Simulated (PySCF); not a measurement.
# MnI2: ligand-field states

Aim: compute the ligand-field states of MnI2.

Computed with PySCF 2.14.0 and routines of our own; the level stands in each step. Atoms count from 0.

### 1 The starting structure

3 atoms, charge 0, states of the metal's open shell are computed; geometry from: model geometry, bond lengths from ionic radii.

### 2 Ligand-field states: state-averaged CASSCF

The job: settings as JSON, then the geometry in Å.

```
{"job": {"kind": "lf", "basis": {"metal": "x2c-TZVPall", "ligand": "x2c-SVPall"}, "nevpt": true}, "charge": 0, "metal": "Mn", "open_shell": "d5"}
Mn     0.000000     0.000000     0.000000
I      0.000000     0.000000     2.650000
I      0.000000     0.000000    -2.650000
```

Method: state-averaged CASSCF of the metal d shell, SC-NEVPT2 on the averaged canonical orbitals, state-interaction spin-orbit coupling.

Started as:

```bash
> OMP_NUM_THREADS=1 python lf_run.py task.json out
```

One launch serves the whole session: the jobs run in the order shown.

Log:

```text
basis functions 120, electrons 131, active (5e, 5o)
stage 1: DIIS on the effective Fock matrix, level shift 0.30
cycle   1  E = -15376.7942388160  dE = -1.538e+04  max|g| = 2.552e+00
cycle   2  E = -15380.1716620737  dE = -3.377e+00  max|g| = 1.543e+00
cycle   3  E = -15381.2300525202  dE = -1.058e+00  max|g| = 1.010e+00
cycle   4  E = -15381.4354890668  dE = -2.054e-01  max|g| = 1.326e-01
cycle   5  E = -15381.4329390030  dE =  2.550e-03  max|g| = 9.866e-02
cycle   6  E = -15381.4024450463  dE =  3.049e-02  max|g| = 1.612e-01
cycle   7  E = -15381.3882834648  dE =  1.416e-02  max|g| = 1.731e-01
cycle   8  E = -15381.3821767375  dE =  6.107e-03  max|g| = 1.775e-01
cycle   9  E = -15381.3285823672  dE =  5.359e-02  max|g| = 2.328e-01
cycle  10  E = -15381.0642574640  dE =  2.643e-01  max|g| = 5.827e-01
cycle  11  E = -15380.2292656712  dE =  8.350e-01  max|g| = 8.987e-01
cycle  12  E = -15379.5347500721  dE =  6.945e-01  max|g| = 1.311e+00
cycle  13  E = -15379.1814368890  dE =  3.533e-01  max|g| = 1.390e+00
cycle  14  E = -15379.2445209256  dE = -6.308e-02  max|g| = 1.257e+00
cycle  15  E = -15379.3674666817  dE = -1.229e-01  max|g| = 1.339e+00
stage 2: quasi-Newton rotations from the point of smallest gradient
cycle  17  E = -15381.4533294405  dE = -2.039e-02  max|g| = 9.698e-02
cycle  18  E = -15381.4577491204  dE = -4.420e-03  max|g| = 2.121e-02
cycle  19  E = -15381.4579353267  dE = -1.862e-04  max|g| = 2.873e-03
cycle  20  E = -15381.4579518249  dE = -1.650e-05  max|g| = 1.251e-03
cycle  21  E = -15381.4579532139  dE = -1.389e-06  max|g| = 2.858e-04
cycle  22  E = -15381.4579533120  dE = -9.813e-08  max|g| = 3.443e-05
cycle  23  E = -15381.4579533160  dE = -3.991e-09  max|g| = 9.699e-06
converged average energy = -15381.4579533160

 mult deg   label        CASSCF/cm-1   NEVPT2/cm-1
   6   1   6Sigmag+            0.0           0.0
   4   2   4Deltag         29623.4       27066.6
   4   1   4Sigmag+        29555.7       27142.3
   4   2   4Phig           29846.7       27156.8
   4   2   4Pig            29653.9       27189.7
   4   2   4Gammag         30323.7       27822.2
   4   2   4Pig            33716.8       29198.2
   4   1   4Sigmag-        34949.5       30615.2
   4   2   4Deltag         36357.5       31973.4
   4   1   4Sigmag+        37574.0       33186.3
   4   2   4Pig            38238.7       33860.6
   2   2   2Phig           42538.8       39774.7
   2   2   2Deltag         42629.3       39822.1
   2   2   2Gammag         42487.0       39835.0
   2   3   2I              42660.0       39864.2
   2   2   2Hg             42642.8       40085.6
   2   2   2Ig             42813.8       40260.0
   2   2   2Deltag         48162.1       42096.2
   2   2   2Pig            48199.9       42698.4
   2   1   2Sigmag+        48421.9       42739.7
   2   1   2Sigmag-        48943.5       43139.9
   2   2   2Pig            49402.8       43405.0
   2   2   2Phig           49242.3       43778.5
   4   1   4Sigmag-        50616.5       44518.3
   2   2   2Deltag         50109.9       44735.6
   4   2   4Pig            50597.4       44812.8
   4   2   4Deltag         50515.0       44834.0
   4   2   4Phig           51184.5       45344.3
   2   2   2Gammag         51016.8       45741.8
   2   2   2Phig           51343.1       45934.3
   2   2   2Deltag         51639.5       46042.3
   2   2   2Pig            51966.9       46618.5
   2   1   2Sigmag-        52216.2       47146.4
   2   2   2Hg             52289.2       47513.7
   2   1   2Sigmag+        54191.6       48247.7
   2   2   2Pig            54618.4       49016.1
   2   2   2Deltag         55248.1       49978.8
   2   2   2Gammag         55056.5       50013.7
   2   2   2Phig           55482.5       50303.1
   2   2   2Deltag         58623.9       52173.9
   2   2   2Pig            58598.8       52293.1
   2   1   2Sigmag-        58714.9       52497.9
   2   2   2Phig           59490.6       52804.9
   2   1   2Sigmag+        63605.2       54873.1
   2   2   2Deltag         71332.4       62570.3
   2   2   2Pig            71958.2       62971.1
   2   1   2Sigmag+        73134.8       64510.1
   2   2   2Pig            78891.1       69424.0
   2   1   2Sigmag+        78940.9       69491.0
   2   2   2Deltag         78949.5       69548.4
   2   2   2Gammag         78853.8       69595.4
   2   2   2Phig           78889.1       69617.4
   2   2   2Pig            95288.4       81471.1
   2   1   2Sigmag-        96559.5       83399.4
   2   2   2Deltag        104133.3       90031.7
   2   1   2Sigmag+       105557.5       91514.7
   2   2   2Pig           105995.5       92784.7

spin-orbit levels / cm-1
      0.00  x2  6Sigmag+ 1.00
      0.93  x2  6Sigmag+ 1.00
      2.78  x2  6Sigmag+ 1.00
  27013.94  x2  4Deltag 0.98
  27040.30  x2  4Deltag 0.96 4Phig 0.04
  27073.50  x2  4Deltag 0.94 4Phig 0.06
  27116.87  x2  4Deltag 0.96 4Sigmag+ 0.03
  27136.94  x2  4Phig 1.00
  27137.73  x2  4Sigmag+ 0.97
  27142.44  x2  4Sigmag+ 0.98
  27148.79  x2  4Phig 0.98
  27156.62  x2  4Pig 0.88 4Phig 0.11
  27166.13  x2  4Phig 0.84 4Pig 0.12 4Deltag 0.04
  27174.91  x2  4Pig 0.94 4Phig 0.03
  27185.22  x2  4Phig 0.91 4Deltag 0.05 4Pig 0.04
  27196.42  x2  4Pig 0.99
  27223.71  x2  4Pig 1.00
  27816.48  x2  4Gammag 0.99
  27824.25  x2  4Gammag 1.00
  27827.58  x2  4Gammag 1.00
  27827.59  x2  4Gammag 1.00
  28874.72  x2  4Pig 0.98
  29054.77  x2  4Pig 0.98
  29247.71  x2  4Pig 0.98
  29459.01  x2  4Pig 0.99
  30566.17  x2  4Sigmag- 0.97
  30577.98  x2  4Sigmag- 0.97
  31902.92  x2  4Deltag 1.00
  31968.18  x2  4Deltag 0.99
  32029.06  x2  4Deltag 0.98
```

It took 28 s on 1 thread of Intel Xeon Platinum 8259CL at 2.50GHz, shared host; peak memory 0.33 GiB.

From this job:

```csv
quantity,value
spin-orbit constant ζ,298 cm⁻¹
```

Powder susceptibility:

```csv
T (K),χT (cm³ K/mol),μ(eff)
2,4.258,5.84
5,4.361,5.91
10,4.379,5.92
20,4.384,5.92
30,4.385,5.92
50,4.386,5.92
75,4.386,5.92
100,4.386,5.92
150,4.386,5.92
200,4.386,5.92
250,4.386,5.92
300,4.386,5.92
```

Orbitals, density, ELF and potential are computed afterwards from the orbital file.

The spin density lies nearest to Mn0 99 %.

### 3 Ligand-field states: state-averaged CASSCF (bond angle at 170°)

The job: settings as JSON, then the geometry in Å.

```
{"job": {"kind": "lf", "basis": {"metal": "x2c-TZVPall", "ligand": "x2c-SVPall"}, "nevpt": true, "reuse": true}, "charge": 0, "metal": "Mn", "open_shell": "d5"}
Mn     0.000000     0.000000     0.000000
I      0.230963     0.000000     2.639916
I      0.230963     0.000000    -2.639916
```

Method: state-averaged CASSCF of the metal d shell, SC-NEVPT2 on the averaged canonical orbitals, state-interaction spin-orbit coupling.

Log:

```text
basis functions 120, electrons 131, active (5e, 5o)
start from the orbitals of the previous structure
stage 1: DIIS on the effective Fock matrix, level shift 0.30
cycle   1  E = -15380.9597859329  dE = -1.538e+04  max|g| = 1.490e+00
cycle   2  E = -15381.2052038926  dE = -2.454e-01  max|g| = 4.273e-01
cycle   3  E = -15381.3567255781  dE = -1.515e-01  max|g| = 4.363e-01
cycle   4  E = -15381.4221453535  dE = -6.542e-02  max|g| = 1.339e-01
cycle   5  E = -15381.3873655720  dE =  3.478e-02  max|g| = 1.848e-01
cycle   6  E = -15381.1523287530  dE =  2.350e-01  max|g| = 5.256e-01
cycle   7  E = -15380.3699507248  dE =  7.824e-01  max|g| = 1.029e+00
cycle   8  E = -15379.1191736817  dE =  1.251e+00  max|g| = 1.432e+00
cycle   9  E = -15377.7617895446  dE =  1.357e+00  max|g| = 1.980e+00
cycle  10  E = -15376.5556561114  dE =  1.206e+00  max|g| = 2.357e+00
cycle  11  E = -15375.6635838708  dE =  8.921e-01  max|g| = 2.559e+00
cycle  12  E = -15375.3221752044  dE =  3.414e-01  max|g| = 2.628e+00
cycle  13  E = -15375.3535661167  dE = -3.139e-02  max|g| = 2.617e+00
cycle  14  E = -15375.6354096047  dE = -2.818e-01  max|g| = 2.547e+00
cycle  15  E = -15375.9584374902  dE = -3.230e-01  max|g| = 2.464e+00
stage 2: quasi-Newton rotations from the point of smallest gradient
cycle  17  E = -15381.4470308953  dE = -2.489e-02  max|g| = 1.579e-01
cycle  18  E = -15381.4570249984  dE = -9.994e-03  max|g| = 1.720e-02
cycle  19  E = -15381.4574397360  dE = -4.147e-04  max|g| = 4.354e-03
cycle  20  E = -15381.4574827160  dE = -4.298e-05  max|g| = 9.807e-04
cycle  21  E = -15381.4574850211  dE = -2.305e-06  max|g| = 3.317e-04
cycle  22  E = -15381.4574852708  dE = -2.497e-07  max|g| = 8.472e-05
cycle  23  E = -15381.4574852809  dE = -1.008e-08  max|g| = 2.321e-05
cycle  24  E = -15381.4574852822  dE = -1.335e-09  max|g| = 3.849e-06
converged average energy = -15381.4574852822

 mult deg   label        CASSCF/cm-1   NEVPT2/cm-1
   6   1   6A1                 0.0           0.0
   4   1   4A1             29622.7       27066.8
   4   1   4B2             29622.5       27067.0
   4   1   4A1             29558.0       27143.0
   4   1   4B1             29837.7       27146.3
   4   1   4A2             29837.7       27146.3
   4   1   4B1             29649.3       27175.8
   4   1   4A2             29654.5       27185.9
   4   1   4B2             30318.0       27815.9
   4   1   4A1             30318.0       27815.9
   4   1   4A2             33707.4       29184.8
   4   1   4B1             33719.4       29212.8
   4   1   4B2             34941.2       30606.7
   4   1   4A1             36360.8       31973.5
   4   1   4B2             36361.2       31974.9
   4   1   4A1             37570.8       33181.8
   4   1   4B1             38208.1       33821.6
   4   1   4A2             38237.8       33863.1
   2   1   2B1             42531.7       39764.4
   2   1   2A2             42531.7       39764.5
   2   1   2A1             42618.2       39807.5
   2   1   2B2             42618.6       39807.8
   2   1   2B2             42485.4       39833.2
   2   1   2A1             42485.4       39833.3
   2   1   2A2             42646.3       39845.4
   2   1   2B1             42651.0       39850.3
   2   1   2A1             42651.2       39863.2
   2   1   2B1             42640.4       40083.9
   2   1   2A2             42640.4       40083.9
   2   1   2B2             42804.5       40249.8
   2   1   2A1             42804.5       40249.8
   2   1   2B2             48145.0       42073.7
   2   1   2A1             48144.4       42074.5
   2   1   2B1             48204.2       42701.1
   2   1   2A2             48212.1       42705.0
   2   1   2A1             48414.0       42730.5
   2   1   2B2             48944.6       43143.3
   2   1   2A2             49368.1       43366.1
   2   1   2B1             49394.2       43406.4
   2   1   2B1             49232.0       43765.4
   2   1   2A2             49232.0       43765.4
   4   1   4B2             50596.5       44498.6
   2   1   2B2             50106.9       44735.3
   2   1   2A1             50107.3       44735.9
   4   1   4B1             50585.3       44801.6
   4   1   4A2             50596.2       44807.4
   4   1   4A1             50516.3       44819.6
   4   1   4B2             50516.3       44821.2
   4   1   4B1             51170.6       45332.2
   4   1   4A2             51170.6       45332.2
   2   1   2B2             51023.8       45750.5
   2   1   2A1             51023.8       45750.5
   2   1   2B1             51337.3       45932.0
   2   1   2A2             51337.3       45932.0
   2   1   2B2             51624.8       46032.6
   2   1   2A1             51624.9       46032.8
   2   1   2B1             51955.5       46602.4
   2   1   2A2             51968.0       46629.3
   2   1   2B2             52215.8       47146.6
   2   1   2B1             52279.6       47503.1

spin-orbit levels / cm-1
      0.00  x2  6A1 1.00
      0.92  x2  6A1 1.00
      2.75  x2  6A1 1.00
  27014.57  x2  4A1 0.49 4B2 0.49
  27040.38  x2  4A1 0.48 4B2 0.47
  27073.02  x2  4B2 0.47 4A1 0.46 4A2 0.03
  27116.35  x2  4A1 0.48 4B2 0.48 4A1 0.03
  27125.76  x2  4B1 0.50 4A2 0.50
  27138.25  x2  4A2 0.49 4B1 0.49
  27138.33  x2  4A1 0.97
  27143.18  x2  4A1 0.96
  27147.98  x2  4B1 0.49 4A2 0.36 4A2 0.07
  27156.42  x2  4A2 0.40 4B1 0.40 4B1 0.09
  27165.55  x2  4B1 0.67 4A2 0.26 4A1 0.03
  27175.69  x2  4A2 0.45 4B1 0.45 4B2 0.03
  27188.61  x2  4A2 0.71 4B1 0.28
  27214.52  x2  4A2 0.58 4B1 0.42
  27810.11  x2  4B2 0.50 4A1 0.50
  27817.96  x2  4B2 0.50 4A1 0.50
  27821.16  x2  4A1 0.50 4B2 0.50
  27821.30  x2  4A1 0.50 4B2 0.50
  28875.87  x2  4A2 0.52 4B1 0.47
  29054.47  x2  4A2 0.56 4B1 0.42
  29248.91  x2  4B1 0.56 4A2 0.42
  29459.03  x2  4B1 0.52 4A2 0.47
  30557.34  x2  4B2 0.97
  30569.72  x2  4B2 0.97
  31903.72  x2  4A1 0.50 4B2 0.50
  31968.88  x2  4A1 0.50 4B2 0.48
  32029.65  x2  4B2 0.50 4A1 0.48
```

Wall time 20 s (1 thread of Intel Xeon Platinum 8259CL at 2.50GHz, shared host); peak memory 0.33 GiB.

In short:

```csv
quantity,value
spin-orbit constant ζ,298 cm⁻¹
```

Powder susceptibility:

```csv
T (K),χT (cm³ K/mol),μ(eff)
2,4.261,5.84
20,4.384,5.92
100,4.386,5.92
300,4.386,5.92
```

### 4 Ligand-field states: state-averaged CASSCF (bond angle at 160°)

The job: settings as JSON, then the geometry in Å.

```
{"job": {"kind": "lf", "basis": {"metal": "x2c-TZVPall", "ligand": "x2c-SVPall"}, "nevpt": true, "reuse": true}, "charge": 0, "metal": "Mn", "open_shell": "d5"}
Mn     0.000000     0.000000     0.000000
I      0.460168     0.000000     2.609741
I      0.460168     0.000000    -2.609741
```

Level: state-averaged CASSCF of the metal d shell, SC-NEVPT2 on the averaged canonical orbitals, state-interaction spin-orbit coupling.

Log:

```text
basis functions 120, electrons 131, active (5e, 5o)
start from the orbitals of the previous structure
stage 1: DIIS on the effective Fock matrix, level shift 0.30
cycle   1  E = -15380.9908604216  dE = -1.538e+04  max|g| = 1.483e+00
cycle   2  E = -15381.3660323282  dE = -3.752e-01  max|g| = 2.739e-01
cycle   3  E = -15381.3957398538  dE = -2.971e-02  max|g| = 1.736e-01
cycle   4  E = -15381.4385729934  dE = -4.283e-02  max|g| = 8.826e-02
cycle   5  E = -15381.3251702082  dE =  1.134e-01  max|g| = 3.392e-01
cycle   6  E = -15381.1692203508  dE =  1.559e-01  max|g| = 5.270e-01
cycle   7  E = -15380.7659988677  dE =  4.032e-01  max|g| = 8.126e-01
cycle   8  E = -15380.0762477179  dE =  6.898e-01  max|g| = 1.166e+00
cycle   9  E = -15378.8663466934  dE =  1.210e+00  max|g| = 1.505e+00
cycle  10  E = -15377.7912857694  dE =  1.075e+00  max|g| = 1.892e+00
cycle  11  E = -15377.0716663624  dE =  7.196e-01  max|g| = 2.170e+00
cycle  12  E = -15376.5576699739  dE =  5.140e-01  max|g| = 2.326e+00
cycle  13  E = -15375.9268554091  dE =  6.308e-01  max|g| = 2.483e+00
cycle  14  E = -15375.6742311934  dE =  2.526e-01  max|g| = 2.544e+00
cycle  15  E = -15376.5759338460  dE = -9.017e-01  max|g| = 2.314e+00
stage 2: quasi-Newton rotations from the point of smallest gradient
cycle  17  E = -15381.4533632652  dE = -1.479e-02  max|g| = 7.589e-02
cycle  18  E = -15381.4557641876  dE = -2.401e-03  max|g| = 1.880e-02
cycle  19  E = -15381.4560219166  dE = -2.577e-04  max|g| = 3.404e-03
cycle  20  E = -15381.4560385152  dE = -1.660e-05  max|g| = 1.017e-03
cycle  21  E = -15381.4560409014  dE = -2.386e-06  max|g| = 3.539e-04
cycle  22  E = -15381.4560410520  dE = -1.506e-07  max|g| = 8.027e-05
cycle  23  E = -15381.4560410669  dE = -1.492e-08  max|g| = 1.874e-05
cycle  24  E = -15381.4560410677  dE = -8.113e-10  max|g| = 4.464e-06
converged average energy = -15381.4560410677

 mult deg   label        CASSCF/cm-1   NEVPT2/cm-1
   6   1   6A1                 0.0           0.0
   4   1   4B2             29618.4       27065.6
   4   1   4A1             29621.7       27073.5
   4   1   4B1             29810.9       27114.8
   4   1   4A2             29810.9       27115.2
   4   1   4B1             29630.2       27126.3
   4   1   4A1             29562.2       27139.2
   4   1   4A2             29654.7       27173.4
   4   1   4B2             30300.8       27795.9
   4   1   4A1             30300.8       27795.9
   4   1   4A2             33681.6       29149.4
   4   1   4B1             33732.1       29265.3
   4   1   4B2             34912.0       30571.1
   4   1   4A1             36370.5       31978.8
   4   1   4B2             36375.9       31988.7
   4   1   4A1             37561.1       33166.6
   4   1   4B1             38118.5       33712.7
   4   1   4A2             38233.4       33875.1
   2   1   2A2             42508.4       39726.9
   2   1   2B1             42508.5       39727.3
   2   1   2A1             42580.9       39758.6
   2   1   2B2             42585.6       39761.7
   2   1   2A2             42608.2       39803.3
   2   1   2B1             42625.5       39821.8
   2   1   2B2             42479.2       39823.2
   2   1   2A1             42479.2       39823.2
   2   1   2A1             42625.0       39833.8
   2   1   2B1             42631.8       40071.1
   2   1   2A2             42631.8       40072.7
   2   1   2B2             42776.2       40215.0
   2   1   2A1             42776.2       40215.0
   2   1   2B2             48087.6       41994.7
   2   1   2A1             48080.2       42004.7
   2   1   2A1             48396.2       42694.8
   2   1   2B1             48215.5       42705.0
   2   1   2A2             48241.8       42709.6
   2   1   2B2             48951.0       43157.6
   2   1   2A2             49269.1       43259.0
   2   1   2B1             49369.3       43411.2
   2   1   2A2             49201.6       43723.6
   2   1   2B1             49201.6       43723.7
   4   1   4B2             50540.2       44444.2
   2   1   2B2             50097.3       44730.4
   2   1   2A1             50102.8       44739.9
   4   1   4B1             50551.1       44778.2
   4   1   4A2             50592.1       44798.5
   4   1   4A1             50518.4       44804.9
   4   1   4B2             50518.5       44806.0
   4   1   4B1             51130.1       45295.2
   4   1   4A2             51130.1       45295.2
   2   1   2B2             51045.1       45773.7
   2   1   2A1             51045.1       45773.7
   2   1   2B1             51320.5       45922.4
   2   1   2A2             51320.5       45922.6
   2   1   2B2             51583.1       46002.9
   2   1   2A1             51585.0       46006.1
   2   1   2B1             51922.8       46554.5
   2   1   2A2             51974.7       46664.7
   2   1   2B2             52215.5       47147.0
   2   1   2B1             52251.5       47469.3

spin-orbit levels / cm-1
      0.00  x2  6A1 1.00
      0.90  x2  6A1 1.00
      2.68  x2  6A1 1.00
  27018.45  x2  4B2 0.52 4A1 0.44
  27041.61  x2  4B2 0.56 4A1 0.35 4A2 0.04
  27072.48  x2  4A1 0.53 4B2 0.34 4B1 0.07
  27092.55  x2  4A2 0.50 4B1 0.50
  27107.11  x2  4B1 0.48 4A2 0.46 4B2 0.05
  27111.54  x2  4B1 0.67 4A2 0.13 4A1 0.09
  27112.88  x2  4B1 0.34 4A1 0.31 4B2 0.22
  27122.54  x2  4B1 0.67 4A1 0.12 4B2 0.09
  27126.96  x2  4A2 0.40 4B1 0.40 4B1 0.08
  27134.08  x2  4A1 0.92
  27142.00  x2  4A1 0.84 4B2 0.04 4A2 0.03
  27148.93  x2  4A2 0.39 4B1 0.39 4A1 0.10
  27172.35  x2  4A2 0.92 4B1 0.04
  27189.56  x2  4A2 0.81 4B1 0.19
  27790.03  x2  4B2 0.50 4A1 0.50
  27798.13  x2  4B2 0.50 4A1 0.50
  27800.97  x2  4A1 0.50 4B2 0.50
  27801.44  x2  4A1 0.50 4B2 0.50
  28881.95  x2  4A2 0.59 4B1 0.39
  29048.08  x2  4A2 0.74 4B1 0.23
  29271.42  x2  4B1 0.75 4A2 0.23
  29470.00  x2  4B1 0.59 4A2 0.40
  30520.96  x2  4B2 0.97
  30535.85  x2  4B2 0.97
  31913.05  x2  4A1 0.52 4B2 0.47
  31977.71  x2  4A1 0.57 4B2 0.42
  32038.70  x2  4B2 0.56 4A1 0.41
```

It took 19 s on 1 thread of Intel Xeon Platinum 8259CL at 2.50GHz, shared host; peak memory 0.33 GiB.

Key values:

```csv
quantity,value
spin-orbit constant ζ,297 cm⁻¹
```

Powder susceptibility:

```csv
T (K),χT (cm³ K/mol),μ(eff)
2,4.266,5.84
20,4.384,5.92
100,4.386,5.92
300,4.386,5.92
```

(Continued in part 2 of 2.)
